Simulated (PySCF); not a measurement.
# C₂H₁₀BOP: core binding energies at several levels of theory, part 3 of 3

PySCF 2.14.0. Atoms count from 0.

## Step 8: X-ray photoelectron lines: SCAN, X2C

The job: settings as JSON, then the geometry in Å.

```
{"job": {"kind": "xps", "basis": "def2-TZVP"}, "charge": 0, "multiplicity": 1}
C     -1.624458    -0.789856    -0.196706
O     -0.501390     0.044021    -0.455416
C     -0.795966     1.434947    -0.347002
B      0.882870    -0.450961     0.295989
P      2.348891     0.499613    -0.606557
H     -1.933092    -0.696217     0.857077
H     -1.313199    -1.819325    -0.400441
H     -2.445898    -0.494837    -0.865206
H     -1.089905     1.677419     0.686783
H     -1.604588     1.680124    -1.049925
H      0.120634     1.972926    -0.618206
H      0.734679    -0.081660     1.452834
H      0.844712    -1.655376     0.137624
H      2.962385    -0.578401    -1.310182
H      3.268344     0.476243     0.481171
```

Level: delta-SCF UKS SCAN, def2-TZVP on the ionised atom, pcseg-1 elsewhere, spin-free X2C.

Standard output:

```text
ground state, core basis on atom 0 (C), 141 functions
  cycle   1  E = -524.29362451  |g| = 3.72e-01
  cycle   2  E = -524.27650542  |g| = 4.79e-01
  cycle   3  E = -524.33385934  |g| = 1.20e-01
  cycle   4  E = -524.33673550  |g| = 3.00e-02
  cycle   5  E = -524.33693783  |g| = 8.39e-03
  cycle   6  E = -524.33695935  |g| = 1.93e-03
  cycle   7  E = -524.33695920  |g| = 6.24e-04
  cycle   8  E = -524.33695923  |g| = 1.63e-04
  E(ground) = -524.36635549 Eh
hole in C 1s of atom 0
  cycle   1  E = -513.01367995  |g| = 1.46e+00
  cycle   2  E = -510.36571681  |g| = 2.33e+00
  cycle   3  E = -513.16190936  |g| = 8.92e-01
  cycle   4  E = -513.46813969  |g| = 4.42e-01
  cycle   5  E = -513.53929481  |g| = 1.57e-01
  cycle   6  E = -513.54754599  |g| = 5.20e-02
  cycle   7  E = -513.54936703  |g| = 8.86e-03
  cycle   8  E = -513.54943133  |g| = 3.28e-03
  cycle   9  E = -513.54944419  |g| = 1.77e-03
  cycle  10  E = -513.54944844  |g| = 9.99e-04
  cycle  11  E = -513.54944832  |g| = 2.82e-04
  E(ion) = -513.57772906 Eh   <S^2> = 0.7727   hole on atom = 1.000   binding energy = 293.573 eV
ground state, core basis on atom 1 (O), 141 functions
  cycle   1  E = -524.36178586  |g| = 4.61e-02
  cycle   2  E = -524.36085587  |g| = 8.43e-02
  cycle   3  E = -524.36217877  |g| = 6.50e-03
  cycle   4  E = -524.36218714  |g| = 2.22e-03
  cycle   5  E = -524.36218812  |g| = 3.25e-04
  E(ground) = -524.38980986 Eh
hole in O 1s of atom 1
  cycle   1  E = -503.66555684  |g| = 2.15e+00
  cycle   2  E = -501.42089936  |g| = 2.52e+00
  cycle   3  E = -504.00849198  |g| = 9.13e-01
  cycle   4  E = -504.44316361  |g| = 2.48e-01
  cycle   5  E = -504.46304764  |g| = 1.23e-01
  cycle   6  E = -504.47054004  |g| = 2.29e-02
  cycle   7  E = -504.47090587  |g| = 8.18e-03
  cycle   8  E = -504.47094376  |g| = 1.74e-03
  cycle   9  E = -504.47094597  |g| = 4.73e-04
  E(ion) = -504.49934381 Eh   <S^2> = 0.7624   hole on atom = 1.000   binding energy = 541.247 eV
ground state, core basis on atom 3 (B), 141 functions
  cycle   1  E = -524.32868470  |g| = 8.01e-02
  cycle   2  E = -524.32631287  |g| = 1.38e-01
  cycle   3  E = -524.32981034  |g| = 1.10e-02
  cycle   4  E = -524.32983407  |g| = 3.77e-03
  cycle   5  E = -524.32984025  |g| = 5.21e-04
  cycle   6  E = -524.32983982  |g| = 1.35e-04
  E(ground) = -524.36082704 Eh
hole in B 1s of atom 3
  cycle   1  E = -516.74877685  |g| = 1.15e+00
  cycle   2  E = -515.18911479  |g| = 1.80e+00
  cycle   3  E = -517.00430107  |g| = 5.15e-01
  cycle   4  E = -517.12879997  |g| = 2.90e-01
  cycle   5  E = -517.15652624  |g| = 1.18e-01
  cycle   6  E = -517.16216818  |g| = 2.27e-02
  cycle   7  E = -517.16248841  |g| = 6.13e-03
  cycle   8  E = -517.16251526  |g| = 2.46e-03
  cycle   9  E = -517.16251835  |g| = 9.01e-04
  cycle  10  E = -517.16252087  |g| = 5.01e-04
  cycle  11  E = -517.16252054  |g| = 1.40e-04
  E(ion) = -517.19440762 Eh   <S^2> = 0.7692   hole on atom = 1.000   binding energy = 195.008 eV
ground state, core basis on atom 4 (P), 143 functions
  cycle   1  E = -524.35349242  |g| = 3.14e-02
  cycle   2  E = -524.35335507  |g| = 3.61e-02
  cycle   3  E = -524.35380175  |g| = 6.89e-03
  cycle   4  E = -524.35380562  |g| = 3.92e-03
  cycle   5  E = -524.35380862  |g| = 3.64e-04
  E(ground) = -524.35361813 Eh
hole in P 1s of atom 4
  cycle   1  E = -444.22365841  |g| = 3.19e+00
  cycle   2  E = -444.52611930  |g| = 1.63e+00
  cycle   3  E = -445.04485245  |g| = 5.60e-01
  cycle   4  E = -445.22716046  |g| = 1.45e-01
  cycle   5  E = -445.23997372  |g| = 4.17e-02
  cycle   6  E = -445.24091694  |g| = 1.07e-02
  cycle   7  E = -445.24094359  |g| = 7.69e-03
  cycle   8  E = -445.24096508  |g| = 1.55e-03
  cycle   9  E = -445.24096763  |g| = 5.46e-04
  cycle  10  E = -445.24096692  |g| = 1.85e-04
  E(ion) = -445.24265136 Eh   <S^2> = 0.7519   hole on atom = 1.000   binding energy = 2152.719 eV
hole in P 2p of atom 4
  cycle   1  E = -518.97514413  |g| = 1.33e+00
  cycle   2  E = -518.95384148  |g| = 1.01e+00
  cycle   3  E = -519.32097908  |g| = 2.23e-01
  cycle   4  E = -519.35238470  |g| = 6.53e-02
  cycle   5  E = -519.35485183  |g| = 2.19e-02
  cycle   6  E = -519.35507168  |g| = 8.95e-03
  cycle   7  E = -519.35509832  |g| = 4.90e-03
  cycle   8  E = -519.35511144  |g| = 1.44e-03
  cycle   9  E = -519.35511201  |g| = 6.84e-04
  cycle  10  E = -519.35511312  |g| = 2.39e-04
  E(ion) = -519.36734865 Eh   <S^2> = 0.7534   hole on atom = 1.002   binding energy = 135.683 eV
  2p3/2 = 135.472 eV   2p1/2 = 136.348 eV
```

Wall time 33 s (1 thread of Arm Neoverse V1, shared host); peak memory 0.54 GiB.

The holes in one table. −ε is the ground-state orbital energy:

| hole | stands for | environment | ΔSCF (eV; 2p as the shell's mean) | −ε (eV) | ⟨S²⟩ |
| --- | --- | --- | --- | --- | --- |
| C1s on C0 | C0, C2 | methyl carbon bonded to O | 293.57 | 275.7 | 0.773 |
| O1s on O1 | O1 | donor oxygen of a Lewis adduct | 541.25 | 519.2 | 0.762 |
| B1s on B3 | B3 | boron bonded to O, P, 2 H | 195.01 | 179.3 | 0.769 |
| P1s on P4 | P4 | phosphorus bonded to B, 2 H | 2152.72 | 2092.5 | 0.752 |
| P2p on P4 | P4 | phosphorus bonded to B, 2 H | 135.76 | 124.6 | 0.753 |

Each hole run stands for the others of its class of like atoms.

With the spin-orbit splitting: P4 2p3/2 135.47, 2p1/2 136.35 eV. The table gives each 2p level as the mean over the whole 2p shell (two parts 2p3/2, one part 2p1/2), which differs a little from the single hole in the log.

## Step 9: Core-electron binding energies: SCAN, non-relativistic

The job, as its differences from that of step 8:

```diff
@@ -1,2 +1,2 @@
-{"job": {"kind": "xps", "basis": "def2-TZVP"}, "charge": 0, "multiplicity": 1}
+{"job": {"kind": "xps", "x2c": false}, "charge": 0, "multiplicity": 1}
 C     -1.624458    -0.789856    -0.196706
```

Method: delta-SCF UKS SCAN, pcX-2 on the ionised atom, pcseg-1 elsewhere, non-relativistic.

Standard output:

```text
ground state, core basis on atom 0 (C), 155 functions
  cycle   1  E = -523.47053196  |g| = 3.72e-01
  cycle   2  E = -523.45571168  |g| = 4.63e-01
  cycle   3  E = -523.50940315  |g| = 1.21e-01
  cycle   4  E = -523.51225779  |g| = 3.34e-02
  cycle   5  E = -523.51250113  |g| = 9.02e-03
  cycle   6  E = -523.51252632  |g| = 2.02e-03
  cycle   7  E = -523.51252757  |g| = 6.38e-04
  cycle   8  E = -523.51252749  |g| = 1.71e-04
  E(ground) = -523.54190897 Eh
hole in C 1s of atom 0
  cycle   1  E = -512.19043437  |g| = 1.50e+00
  cycle   2  E = -509.46943838  |g| = 2.51e+00
  cycle   3  E = -512.40188991  |g| = 8.41e-01
  cycle   4  E = -512.66783689  |g| = 4.38e-01
  cycle   5  E = -512.73103370  |g| = 1.61e-01
  cycle   6  E = -512.74022256  |g| = 4.72e-02
  cycle   7  E = -512.74165953  |g| = 9.43e-03
  cycle   8  E = -512.74173210  |g| = 3.53e-03
  cycle   9  E = -512.74174447  |g| = 1.96e-03
  cycle  10  E = -512.74174837  |g| = 1.07e-03
  cycle  11  E = -512.74174935  |g| = 3.91e-04
  E(ion) = -512.77035448 Eh   <S^2> = 0.7745   hole on atom = 1.000   binding energy = 293.109 eV
ground state, core basis on atom 1 (O), 155 functions
  cycle   1  E = -523.53926834  |g| = 6.30e-02
  cycle   2  E = -523.53853171  |g| = 7.56e-02
  cycle   3  E = -523.53949416  |g| = 2.44e-02
  cycle   4  E = -523.53958369  |g| = 5.50e-03
  cycle   5  E = -523.53959243  |g| = 5.43e-04
  cycle   6  E = -523.53959227  |g| = 1.03e-04
  E(ground) = -523.56726650 Eh
hole in O 1s of atom 1
  cycle   1  E = -502.85709421  |g| = 2.23e+00
  cycle   2  E = -500.56174326  |g| = 2.75e+00
  cycle   3  E = -503.28806095  |g| = 8.45e-01
  cycle   4  E = -503.64732597  |g| = 2.70e-01
  cycle   5  E = -503.67866953  |g| = 1.17e-01
  cycle   6  E = -503.68541866  |g| = 2.65e-02
  cycle   7  E = -503.68588771  |g| = 8.83e-03
  cycle   8  E = -503.68593200  |g| = 1.71e-03
  cycle   9  E = -503.68593360  |g| = 4.71e-04
  E(ion) = -503.71406470 Eh   <S^2> = 0.7632   hole on atom = 1.000   binding energy = 540.233 eV
ground state, core basis on atom 3 (B), 155 functions
  cycle   1  E = -523.50279859  |g| = 8.95e-02
  cycle   2  E = -523.50005766  |g| = 1.48e-01
  cycle   3  E = -523.50404015  |g| = 1.34e-02
  cycle   4  E = -523.50406255  |g| = 7.83e-03
  cycle   5  E = -523.50408084  |g| = 8.97e-04
  cycle   6  E = -523.50408122  |g| = 1.50e-04
  E(ground) = -523.53584873 Eh
hole in B 1s of atom 3
  cycle   1  E = -515.92421755  |g| = 1.17e+00
  cycle   2  E = -514.22413202  |g| = 1.98e+00
  cycle   3  E = -516.22134681  |g| = 4.78e-01
  cycle   4  E = -516.30908562  |g| = 3.27e-01
  cycle   5  E = -516.34638384  |g| = 1.09e-01
  cycle   6  E = -516.35151866  |g| = 2.20e-02
  cycle   7  E = -516.35179573  |g| = 7.02e-03
  cycle   8  E = -516.35182788  |g| = 2.91e-03
  cycle   9  E = -516.35183414  |g| = 9.35e-04
  cycle  10  E = -516.35183438  |g| = 5.02e-04
  cycle  11  E = -516.35183472  |g| = 1.44e-04
  E(ion) = -516.38365566 Eh   <S^2> = 0.7735   hole on atom = 1.000   binding energy = 194.621 eV
ground state, core basis on atom 4 (P), 166 functions
  cycle   1  E = -523.54182521  |g| = 4.34e-02
  cycle   2  E = -523.54172876  |g| = 4.08e-02
  cycle   3  E = -523.54208325  |g| = 5.81e-03
  cycle   4  E = -523.54209057  |g| = 3.17e-03
  cycle   5  E = -523.54209226  |g| = 9.82e-04
  cycle   6  E = -523.54209125  |g| = 1.43e-04
  E(ground) = -523.54216602 Eh
hole in P 1s of atom 4
  cycle   1  E = -443.65638167  |g| = 4.68e+00
  cycle   2  E = -444.00546024  |g| = 2.07e+00
  cycle   3  E = -444.52820945  |g| = 7.01e-01
  cycle   4  E = -444.76144133  |g| = 2.38e-01
  cycle   5  E = -444.79385657  |g| = 4.98e-02
  cycle   6  E = -444.79478235  |g| = 2.36e-02
  cycle   7  E = -444.79496510  |g| = 1.28e-02
  cycle   8  E = -444.79502531  |g| = 3.59e-03
  cycle   9  E = -444.79502997  |g| = 1.20e-03
  cycle  10  E = -444.79503028  |g| = 2.05e-04
  E(ion) = -444.79559085 Eh   <S^2> = 0.7520   hole on atom = 1.000   binding energy = 2142.803 eV
hole in P 2p of atom 4
  cycle   1  E = -518.16851830  |g| = 1.38e+00
  cycle   2  E = -518.14776831  |g| = 1.11e+00
  cycle   3  E = -518.53000452  |g| = 2.02e-01
  cycle   4  E = -518.55215829  |g| = 7.69e-02
  cycle   5  E = -518.55518756  |g| = 2.63e-02
  cycle   6  E = -518.55543773  |g| = 1.33e-02
  cycle   7  E = -518.55549910  |g| = 6.50e-03
  cycle   8  E = -518.55551582  |g| = 1.53e-03
  cycle   9  E = -518.55551714  |g| = 8.64e-04
  cycle  10  E = -518.55551732  |g| = 2.36e-04
  E(ion) = -518.56694644 Eh   <S^2> = 0.7537   hole on atom = 1.002   binding energy = 135.383 eV
  2p3/2 = 135.166 eV   2p1/2 = 136.047 eV
```

Wall time 34 s (1 thread of Arm Neoverse V1, shared host); peak memory 0.7 GiB.

The holes in one table. −ε is the ground-state orbital energy:

| hole | stands for | environment | ΔSCF (eV; 2p as the shell's mean) | −ε (eV) | ⟨S²⟩ |
| --- | --- | --- | --- | --- | --- |
| C1s on C0 | C0, C2 | methyl carbon bonded to O | 293.11 | 275.8 | 0.775 |
| O1s on O1 | O1 | donor oxygen of a Lewis adduct | 540.23 | 518.9 | 0.763 |
| B1s on B3 | B3 | boron bonded to O, P, 2 H | 194.62 | 179.4 | 0.774 |
| P1s on P4 | P4 | phosphorus bonded to B, 2 H | 2142.80 | 2085.8 | 0.752 |
| P2p on P4 | P4 | phosphorus bonded to B, 2 H | 135.46 | 124.4 | 0.754 |

Each hole run stands for the others of its class of like atoms.

With the spin-orbit splitting: P4 2p3/2 135.17, 2p1/2 136.05 eV. The table gives each 2p level as the mean over the whole 2p shell (two parts 2p3/2, one part 2p1/2), which differs a little from the single hole in the log.

## Step 10: Summary of results

What follows sums up all 3 parts.

| quantity | value |
| --- | --- |
| C1s binding energies, SCAN/pcX-2 | C0 293.21 eV |
| O1s binding energies, SCAN/pcX-2 | O1 540.61 eV |
| B1s binding energies, SCAN/pcX-2 | B3 194.66 eV |
| P1s binding energies, SCAN/pcX-2 | P4 2148.65 eV |
| P2p binding energies, SCAN/pcX-2 | P4 135.41 eV |
| C1s binding energies, B3LYP/pcX-2 | C0 293.30 eV |
| O1s binding energies, B3LYP/pcX-2 | O1 540.35 eV |
| B1s binding energies, B3LYP/pcX-2 | B3 194.92 eV |
| P1s binding energies, B3LYP/pcX-2 | P4 2146.92 eV |
| P2p binding energies, B3LYP/pcX-2 | P4 135.24 eV |
| C1s binding energies, PBE0/pcX-2 | C0 292.72 eV |
| O1s binding energies, PBE0/pcX-2 | O1 539.96 eV |
| B1s binding energies, PBE0/pcX-2 | B3 194.31 eV |
| P1s binding energies, PBE0/pcX-2 | P4 2146.20 eV |
| P2p binding energies, PBE0/pcX-2 | P4 135.00 eV |
| C1s binding energies, PBE/pcX-2 | C0 292.24 eV |
| O1s binding energies, PBE/pcX-2 | O1 539.69 eV |
| B1s binding energies, PBE/pcX-2 | B3 193.92 eV |
| P1s binding energies, PBE/pcX-2 | P4 2145.00 eV |
| P2p binding energies, PBE/pcX-2 | P4 134.69 eV |
| C1s binding energies, HF/pcX-2 | C0 293.30 eV |
| O1s binding energies, HF/pcX-2 | O1 539.75 eV |
| B1s binding energies, HF/pcX-2 | B3 194.63 eV |
| P1s binding energies, HF/pcX-2 | P4 2149.47 eV |
| P2p binding energies, HF/pcX-2 | P4 134.76 eV |
| C1s binding energies, SCAN/pcX-1 | C0 293.23 eV |
| O1s binding energies, SCAN/pcX-1 | O1 540.73 eV |
| B1s binding energies, SCAN/pcX-1 | B3 194.64 eV |
| P1s binding energies, SCAN/pcX-1 | P4 2148.67 eV |
| P2p binding energies, SCAN/pcX-1 | P4 135.53 eV |
| C1s binding energies, SCAN/def2-TZVP | C0 293.57 eV |
| O1s binding energies, SCAN/def2-TZVP | O1 541.25 eV |
| B1s binding energies, SCAN/def2-TZVP | B3 195.01 eV |
| P1s binding energies, SCAN/def2-TZVP | P4 2152.72 eV |
| P2p binding energies, SCAN/def2-TZVP | P4 135.76 eV |
| C1s binding energies, SCAN/pcX-2, non-relativistic | C0 293.11 eV |
| O1s binding energies, SCAN/pcX-2, non-relativistic | O1 540.23 eV |
| B1s binding energies, SCAN/pcX-2, non-relativistic | B3 194.62 eV |
| P1s binding energies, SCAN/pcX-2, non-relativistic | P4 2142.80 eV |
| P2p binding energies, SCAN/pcX-2, non-relativistic | P4 135.46 eV |

**Reading.** Single values in the summary come from the first sound run of each kind (SCAN/pcX-2), which need not be the best level.
